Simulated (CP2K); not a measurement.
# PM3 run of C2H3Ge (SMILES [C]#[C][GeH3])

What is the vertical electron affinity of C2H3Ge at PM3? 

The results are computed with CP2K 2026.2.

9 further runs of the same task are left out: 3 that didn't finish, 6 set aside as unsound or not needed.

### Step 1. The molecule

C2H3Ge: 6 atoms, total charge 0, spin state doublet. SMILES: `[C]#[C][GeH3]`. The coordinates come from a PBE0-D4/def2-TZVP relaxation.

Bond lengths: C1–C2 1.211 Å, C2–Ge3 1.905 Å, Ge3–H4 1.532 Å, Ge3–H5 1.532 Å, Ge3–H6 1.532 Å. Angles: C1–C2–Ge3 180.0°, C2–Ge3–H4 108.1°, C2–Ge3–H5 108.1°, C2–Ge3–H6 108.1°, H4–Ge3–H5 110.8°, H4–Ge3–H6 110.8°, H5–Ge3–H6 110.8°.

### Step 2. A single-point energy at PM3

molecule.xyz

```xyz
6

C      1.063000    -1.993700     1.127200
C      0.554800    -1.039400     0.581600
Ge    -0.244200     0.461100    -0.277700
H     -1.482100    -0.028100    -1.035900
H      0.783700     1.059700    -1.242900
H     -0.633000     1.476400     0.801400
```

run.inp

```
&GLOBAL
 PROJECT run
 RUN_TYPE ENERGY
 PRINT_LEVEL MEDIUM
&END

&FORCE_EVAL
 METHOD QS
 &DFT
  CHARGE 0
  MULTIPLICITY 2
  SPIN_POLARIZED T
  &QS
   METHOD PM3
   EPS_DEFAULT 1.0E-10
   &SE
    &COULOMB
     CUTOFF [angstrom] 50
     RC_RANGE [angstrom] 0
    &END
    &EXCHANGE
     CUTOFF [angstrom] 50
     RC_RANGE [angstrom] 0
    &END
   &END
  &END
  ! no periodic images
  &POISSON
   PERIODIC NONE
   POISSON_SOLVER ANALYTIC
  &END
  &SCF
   SCF_GUESS ATOMIC
   EPS_SCF 1.0E-07
   MAX_SCF 40
   &OT ON
    MINIMIZER CG
    PRECONDITIONER FULL_SINGLE_INVERSE
   &END
   &OUTER_SCF
    EPS_SCF 1.0E-07
    MAX_SCF 10
   &END
  &END
  ! extra output
  &PRINT
   &MOMENTS
    PERIODIC F
    REFERENCE COM
    MAX_MOMENT 1
   &END
   &MO_CUBES
    NLUMO 3
    NHOMO -1
    WRITE_CUBE F
   &END
   &HIRSHFELD OFF
   &END
  &END
 &END
 &SUBSYS
  &CELL
   ABC [angstrom] 12.5 13.5 12.4
   PERIODIC NONE
  &END
  &TOPOLOGY
   COORD_FILE_NAME molecule.xyz
   COORD_FILE_FORMAT XYZ
   &CENTER_COORDINATES
   &END
  &END
 &END
&END
```

On the command line:

```
$ OMP_NUM_THREADS=1 cp2k.psmp -i run.inp > run.out 2>&1
```

What it wrote:

```text
CP2K| version string:                                       CP2K version 2026.2
[...]
 GLOBAL| Method name                                                        CP2K
[...]
 GLOBAL| Run type                                                         ENERGY
[...]
                             - Atoms:                                          6
[...]
                             - Spherical basis functions:                     15
[...]
 Number of electrons:                                                          8
[...]
     1 OT CG       0.80E-01    0.1     0.19723168       -10.7487405894 -1.07E+01
[...]
    21 OT CG       0.11E+01    0.0     0.00000009       -13.3831240331 -2.31E-12
  *** SCF run converged in    21 steps ***
  Core-core repulsion energy [eV]:                            483.78901798522747
  Core Hamiltonian energy [eV]:                              -541.49630724311328
  Two-electron integral energy [eV]:                         -612.93207201213818
  Electronic energy [eV]:                                    -847.96234324918237
  Total energy [eV]:                                         -364.17332526395484
  Atomic reference energy [eV]:                               371.17553613482181
  Heat of formation [kcal/mol]:                               161.47483151029181
[...]
 SE_DIPOLE| Moment [Debye]          0.60317956      -1.13278562       0.64909753
 SE_DIPOLE| Derivative [a.u.]       0.00000000       0.00000000       0.00000000
 *** WARNING in qs_scf_post_se.F:140 :: Printing of MO cube files not ***
 *** implemented for Semi-Empirical method.                           ***
 ENERGY| Total FORCE_EVAL ( QS ) energy [hartree]            -13.383124033076735
[...]
```

It took 5.7 s on 1 thread of Intel Xeon at 2.70GHz, shared host; peak memory 0.25 GiB.

### Step 3. The singlet anion

molecule.xyz is that of step 2.

mol.inp

```
&GLOBAL
    PROJECT mol
    RUN_TYPE ENERGY
    PRINT_LEVEL MEDIUM
&END GLOBAL

&FORCE_EVAL
    METHOD QUICKSTEP
    &DFT
        CHARGE -1
        # Quickstep
        &QS
            METHOD PM3
            EPS_DEFAULT 1.0E-10
            &SE
                &COULOMB
                    CUTOFF [angstrom] 50
                    RC_RANGE [angstrom] 0
                &END COULOMB
                &EXCHANGE
                    CUTOFF [angstrom] 50
                    RC_RANGE [angstrom] 0
                &END EXCHANGE
            &END SE
        &END QS
        &POISSON
            PERIODIC NONE
            POISSON_SOLVER ANALYTIC
        &END POISSON
        &SCF
            SCF_GUESS ATOMIC
            EPS_SCF 1.0E-07
            MAX_SCF 80
            ADDED_MOS 8
            &DIAGONALIZATION
                ALGORITHM STANDARD
            &END DIAGONALIZATION
            &MIXING
                METHOD DIRECT_P_MIXING
                ALPHA 0.4
            &END MIXING
        &END SCF
        &PRINT
            &MOMENTS
                PERIODIC F
                REFERENCE COM
                MAX_MOMENT 1
            &END MOMENTS
            &MO ON
                ENERGIES T
                OCCUPATION_NUMBERS T
                NDIGITS 6
                &EACH
                    QS_SCF 0
                &END EACH
                ADD_LAST NUMERIC
            &END MO
            &HIRSHFELD OFF
            &END HIRSHFELD
        &END PRINT
    &END DFT
    &SUBSYS
        # box in angstrom
        &CELL
            ABC 12.5 13.5 12.4
            PERIODIC NONE
        &END CELL
        &TOPOLOGY
            COORD_FILE_NAME molecule.xyz
            COORD_FILE_FORMAT XYZ
            &CENTER_COORDINATES
            &END CENTER_COORDINATES
        &END TOPOLOGY
    &END SUBSYS
&END FORCE_EVAL
```

On the command line:

```
$ OMP_NUM_THREADS=1 cp2k.psmp mol.inp > mol.out
```

What it wrote:

```text
CP2K| version string:                                       CP2K version 2026.2
[...]
 GLOBAL| Method name                                                        CP2K
[...]
 GLOBAL| Run type                                                         ENERGY
[...]
 *** WARNING in qs_environment.F:2210 :: More added MOs requested than     ***
 *** available. The full set of unoccupied MOs will be used. Use           ***
 *** 'ADDED_MOS -1' to always use all available MOs and to get rid of this ***
[...]
                             - Atoms:                                          6
[...]
                             - Spherical basis functions:                     15
[...]
 Number of electrons:                                                         16
[...]
     1 P_Mix/Diag. 0.40E+00    0.0     0.71258442       -10.0525139150 -1.01E+01
[...]
    18 DIIS/Diag.  0.28E-07    0.0     0.00000005       -13.4811594706 -3.34E-13
  *** SCF run converged in    18 steps ***
  Core-core repulsion energy [eV]:                            483.78901798522747
  Core Hamiltonian energy [eV]:                              -578.30962722297181
  Two-electron integral energy [eV]:                         -544.64079189898814
  Electronic energy [eV]:                                    -850.63002317246594
  Total energy [eV]:                                         -366.84100518723841
  Atomic reference energy [eV]:                               371.17553613482181
  Heat of formation [kcal/mol]:                                99.95666616514113
[...]
 SE_DIPOLE| Moment [Debye]          4.27550520      -8.02913251       4.59608812
 SE_DIPOLE| Derivative [a.u.]       0.00000000       0.00000000       0.00000000
 ENERGY| Total FORCE_EVAL ( QS ) energy [hartree]            -13.481159470647501
[...]
```

It took 2.1 s on 1 thread of Intel Xeon at 2.70GHz, shared host; peak memory 0.25 GiB.

### Step 4. Outcome

At PM3:

| quantity | value |
| --- | --- |
| doublet C2H3Ge: total energy | -13.38312 Eh |
| doublet C2H3Ge: dipole moment | 1.44 D |
| doublet C2H3Ge: heat of formation | 161.5 kcal/mol |
| singlet anion: total energy | -13.48116 Eh |
| singlet anion: HOMO energy | -3.68 eV |
| singlet anion: LUMO energy | 4.47 eV |
| singlet anion: HOMO–LUMO gap | 8.16 eV |
| singlet anion: heat of formation | 100.0 kcal/mol |
| vertical electron affinity (to the singlet anion) | 2.668 eV |

What this shows: At fixed nuclei the extra electron is bound by 2.67 eV (62 kcal/mol). A minimal valence basis can't be trusted even for the sign of an electron affinity.
